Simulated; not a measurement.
# BIrPd: what a guessed cell relaxes into, part 2 of 2

Aim: relax a trial structure of BIrPd and see where it ends.

DFT PBE, scalar-relativistic, plane waves, PAW. The steps go on from the part before.

### Step 4. Spin check on a coarse mesh

File input.yaml:

```yaml
crystal:
  lattice:
    - [3.6446003829, 0.0, 0.0]
    - [0.0, 3.6446003829, 0.0]
    - [0.0, 0.0, 3.9703117833]
  atoms:
    - { symbol: B, position: [0.0, 0.0, 0.5] }
    - { symbol: Pd, position: [0.0, 0.0, 0.0], spin: 1.0 }
    - { symbol: Ir, position: [0.5, 0.5, 0.0], spin: 1.0 }
basis:
  ecutwfc: 420
kpoints:
  mp_grid: { grid: [6, 6, 4] }
hamiltonian:
  xc: pbe
scf:
  occupations: { method: gaussian, width: 0.1 }
  lower_state_search: "off"
output:
  forces: true
  stress: true
  eigenvalues: true
  populations: true
magnetization:
  spin_polarized: true
```

Command:

```sh
> dft run input.yaml --threads 1 --pin off --max-ram 2560MiB --backend cpu --events-out ev --progress --plain --runs-dir out
```

The log of the run, cut to the lines that bear on the results:

```text
[...]
SCF converged after 15 iterations
Magnetization: 1.4929 μB (19.7464 up, 18.2536 down)
Absolute magnetization: 1.5181 μB (∫|ρ↑−ρ↓|, with the PAW one-centre terms)
Spin contamination: 0.0292 ħ² per cell (⟨S²⟩ above its minimum at these occupations)
Per-site moments (μB) at R_I (Å): [(0.024957309994915185, 0.818876805305625), (0.15377651278342042, 0.818876805305625), (1.1057193885261123, 1.0630626787537671)]
Free energy (F): -19058.943183 eV
[...]
E sigma→0 (E₀):  -19058.930703 eV
Entropy (-TS):   -0.024961 eV (-8.320 meV/atom)
Fermi energy:    12.218909 eV
[...]
--- Forces (eV/Å), atoms counted from 1 ---
  atom   1  B     -0.00000000     0.00000000     0.00000000
  atom   2  Pd    -0.00000000     0.00000000     0.00000000
  atom   3  Ir     0.00000000     0.00000000     0.00000000
[...]
--- Stress (GPa, compression-positive) ---
        1.075816       0.000000       0.000000
        0.000000       1.075816       0.000000
        0.000000       0.000000       1.631582
  P = ⅓ Tr σ = 1.2611 GPa (12.611 kbar)
--- Band table (eV; the first three rows and the last of 60) ---
  k-point 0 ↑: bands = ["-79.3615", "-73.2701", "-39.2569", "-38.8756", "-38.8756", "-36.3870", "-36.3870", "-36.1737", "3.4250", "6.0471", "6.6340", "6.7987", "8.3571", "8.3571", "10.4424", "11.5662", "11.5662", "12.0216", "12.2894", "13.5526", "13.5526", "14.0594", "16.3854", "21.2155"]
[...]
--- Löwdin populations: 3 sites ---
  site symbol       q [e]    m [muB]
     0      B      3.8348     0.0294
     1     Pd     16.9819     0.1533
     2     Ir     16.8597     1.3127
  spilling = 0.008515 (of n_electrons = 38.000000)
```

It took 4.2 s on 1 thread of Intel Xeon Platinum 8488C (Sapphire Rapids), shared host; peak memory 0.39 GiB.

By site:

```csv
atom,moment in the atom's sphere (μB),Löwdin electrons
B1,0.02,3.83
Pd2,0.15,16.98
Ir3,1.11,16.86
```

The Löwdin counts miss 0.32 of the 38 electrons, which the atomic orbitals do not span, so they are no charges.

The same cell is solved with trial moments on Ir and Pd. The largest site moment that stays is 1.11 μB and the cell's total 1.49 μB. The workflow keeps spin only above 0.25 μB on a site, so spin is kept from here on.

### Step 5. Final relaxation

The end of the coarse run is made exact in the group found at a tolerance of 0.06 Å and reduced to its primitive cell.

File input.yaml:

```yaml
crystal:
  lattice:
    - [3.6446003829, 0.0, 0.0]
    - [0.0, 3.6446003829, 0.0]
    - [0.0, 0.0, 3.9703117833]
  atoms:
    - { symbol: B, position: [0.0, 0.0, 0.5] }
    - { symbol: Pd, position: [0.0, 0.0, 0.0], spin: 0.17 }
    - { symbol: Ir, position: [0.5, 0.5, 0.0], spin: 1.22 }
basis:
  ecutwfc: 420
kpoints:
  mp_grid: { grid: [12, 12, 12] }
hamiltonian:
  xc: pbe
scf:
  occupations: { method: gaussian, width: 0.1 }
output:
  forces: true
  stress: true
  eigenvalues: true
  populations: true
  write_density: true
  write_potential: true
  elf: true
  volumetric_format: npy
magnetization:
  spin_polarized: true
relax:
  adjacent_minimum: "off"
  f_tol: 0.01
  max_steps: 80
  cell: { stress_tol: 0.05 }
```

Command:

```sh
> dft run input.yaml --threads 1 --pin off --max-ram 2560MiB --backend cpu --events-out ev --progress --plain --runs-dir out
```

The log of the run, cut to the lines that bear on the results:

```text
Warning: RAYON_NUM_THREADS=1 ignored (pool sized by the plan → 1); use --threads N
[...]
Pseudopotentials: kind: paw
Pseudopotential: B, paw, valence charge 3, recommended cutoff 420 eV (normal), B.paw
Pseudopotential: Pd, paw, valence charge 18, recommended cutoff 420 eV (normal), Pd.paw
Pseudopotential: Ir, paw, valence charge 17, recommended cutoff 420 eV (normal), Ir.paw
Functional definition: PBE
[...]
Crystal: 3 atoms, lattice volume = 52.738 Å³
Basis set: ecut = 420 eV, 1021 PW (Γ), exchange–correlation on 50×50×54 points (8 copies of the dense FFT grid, shifted against one another)
Bands: 24, of which v1, the nominal top of the filled ones, is band 19 counted from 1 (18 counted from 0)
Symmetry: 16 space group operations
Space group: P4/mmm (ITA 123), of the structure as read, at distance tolerance 3.8e-5 Å
[...]
        0.000000       0.002284       0.000000
        0.000000       0.000000       0.015443
  P = ⅓ Tr σ = 0.0067 GPa (0.067 kbar)
--- Band table (eV; the first three rows and the last of 392) ---
[... band rows left out ...]
[...]
--- Relaxed structure (4 steps of the walk, 4 accepted, 1 SCFs on fresh bases) ---
  F+E_penalty+E_count = -19058.90572607 eV   max|allowed force component| = 4.076e-30 eV/Å   (the final SCF, on the basis selected at the relaxed cell)
  cell:  # Å, volume = 53.2437 Å³
    - [3.6540527356410317, 4.6793866197491177e-35, 0.0]
    - [4.6793866197491177e-35, 3.6540527356410317, 0.0]
    - [0.0, 0.0, 3.987664632439561]
  atoms:
    - { symbol: B, position: [7.762231174238984e-37, 2.816765329155975e-37, 0.5] }
    - { symbol: Pd, position: [2.7952633037425724e-38, 2.1717045667538434e-37, 0.0] }
    - { symbol: Ir, position: [0.5000000000000001, 0.5000000000000001, 0.0] }
--- Löwdin populations: 3 sites ---
  site symbol       q [e]    m [muB]
     0      B      3.8240    -0.0085
     1     Pd     16.9849     0.1457
     2     Ir     16.8708     1.2806
  spilling = 0.008431 (of n_electrons = 38.000000)
```

Wall time 1.8 min (1 thread of Intel Xeon Platinum 8488C (Sapphire Rapids), shared host); peak memory 0.68 GiB.

The steps of the relaxation:

| step | energy from step 1 (eV/cell) | largest force component (eV/Å) | pressure (GPa) | volume (Å³) |
| --- | --- | --- | --- | --- |
| 1 | 0.0000 | 0.0000 | 1.17 | 52.74 |
| 2 | -0.0011 | 0.0000 | -0.25 | 53.37 |
| 3 | -0.0017 | 0.0000 | 0.02 | 53.24 |
| 4 | -0.0017 | 0.0000 | 0.01 | 53.24 |
| 5 | -0.0019 | 0.0000 | 0.01 | 53.24 |

Step 1 is the start. Step 5 repeats the geometry before it on a plane-wave basis chosen anew for that cell, so its energy need not be comparable with the rows above.

|  | before | after | change |
| --- | --- | --- | --- |
| a (Å) | 3.645 | 3.654 | +0.3 % |
| b (Å) | 3.645 | 3.654 | +0.3 % |
| c (Å) | 3.970 | 3.988 | +0.4 % |
| volume (Å³/atom) | 17.58 | 17.75 | +1.0 % |
| shortest distance (Å) | 1.985 | 1.994 | +0.4 % |
| space group (0.01 Å) | P4/mmm | P4/mmm | same |

The run keeps the 16 symmetry operations of the start, so it could not have lowered the symmetry.

Per atom:

```csv
atom,moment in the atom's sphere (μB),Löwdin electrons
B1,0.01,3.82
Pd2,0.14,16.98
Ir3,1.07,16.87
```

The Löwdin counts miss 0.32 of the 38 electrons, which the atomic orbitals do not span, so they are no charges.

Density in a lattice plane of the grid's cell (edges 3.65 and 3.99 Å, at 0.000 of the third edge), which holds B and Pd.

Ten even steps from ' ' (0.04 e/Å³) to '@' (13.97 e/Å³):
```
@@@@##++::..                      ..::++##@@
##**++--..                          ..--++**
----::..                              ..::--
....                                      ..
                                            
                                            
                                            
                                            
                                            
                                            
                                            
                                            
                                            
                                            
                                            
....                                      ..
----::..                              ..::--
##**++--..                          ..--++**
@@@@##++::..                      ..::++##@@
@@@@%%++--..                      ..--++%%@@
```
Columns run along the first of these edges and rows up along the second, over one cell in 22 and 20 even steps from the bottom left corner. Atoms in the plane (fractional): B at (0.00, 0.50), Pd at (0.00, 0.00).

ELF in the same plane.

Values, 12 rows by 10 columns:
```
0.42 0.53 0.45 0.23 0.20 0.19 0.20 0.23 0.45 0.53
0.44 0.43 0.31 0.22 0.18 0.16 0.18 0.22 0.31 0.43
0.35 0.33 0.32 0.26 0.16 0.12 0.16 0.26 0.32 0.33
0.79 0.77 0.65 0.38 0.14 0.08 0.14 0.38 0.65 0.77
0.50 0.61 0.70 0.45 0.13 0.05 0.13 0.45 0.70 0.61
0.00 0.11 0.55 0.42 0.12 0.04 0.12 0.42 0.55 0.11
0.50 0.61 0.70 0.45 0.13 0.05 0.13 0.45 0.70 0.61
0.79 0.77 0.65 0.38 0.14 0.08 0.14 0.38 0.65 0.77
0.35 0.33 0.32 0.26 0.16 0.12 0.16 0.26 0.32 0.33
0.44 0.43 0.31 0.22 0.18 0.16 0.18 0.22 0.31 0.43
0.42 0.53 0.45 0.23 0.20 0.19 0.20 0.23 0.45 0.53
0.24 0.46 0.50 0.25 0.21 0.21 0.21 0.25 0.50 0.46
```
Columns run along the first of these edges and rows up along the second, over one cell in 10 and 12 even steps from the bottom left corner. Atoms in the plane (fractional): B at (0.00, 0.50), Pd at (0.00, 0.00).

Both are smooth fields of the valence electrons: close to the nuclei they are not physical.

Spin density (up less down) in a lattice plane of the grid's cell (edges 3.65 and 3.99 Å, at 0.000 of the third edge), which holds B and Pd.

Ten even steps from ' ' (0.00 e/Å³) to '@' (0.14 e/Å³):
```
++##@@%%++::                      ::++%%@@##
..--++++--..                      ..--++++--
  ..::::..                          ..::::..
    ..                                  ..  
                                            
                                            
                                            
                                            
                                            
                                            
                                            
                                            
                                            
                                            
                                            
    ..                                  ..  
  ..::::..                          ..::::..
..--++++--..                      ..--++++--
++##@@%%++::                      ::++%%@@##
%%%%@@%%++::                      ::++%%@@%%
```
Columns run along the first of these edges and rows up along the second, over one cell in 22 and 20 even steps from the bottom left corner. Atoms in the plane (fractional): B at (0.00, 0.50), Pd at (0.00, 0.00).

Maxima of ELF outside the ion cores: 0.86 in the shell around B, 0.6 Å from B.

### Step 6. What came out

The summary covers parts 1 to 2. Changes of volume or cell count from the first structure of part 1.

| quantity | value |
| --- | --- |
| symmetry at the end (tolerance 0.05 Å) | space group P4/mmm (No. 123) |
| conventional cell | a = 3.654 Å, b = 3.654 Å, c = 3.988 Å, α = 90.00°, β = 90.00°, γ = 90.00° |
| volume | 17.75 Å³/atom |
| energy over the elements | +1.73 eV/atom |
| gap on the mesh | none (metal) |
| total moment | 1.41 μB/cell |

In words: The space group P4/mmm (No. 123) is kept, and the volume per atom grows by 42.5 % from the first guess. The formation energy is positive, so the separate elements lie lower. No finished test with a distortion of lower symmetry is shown, so the end may be a saddle point. The runs treat Ir without spin-orbit coupling. Other magnetic orders were not searched.
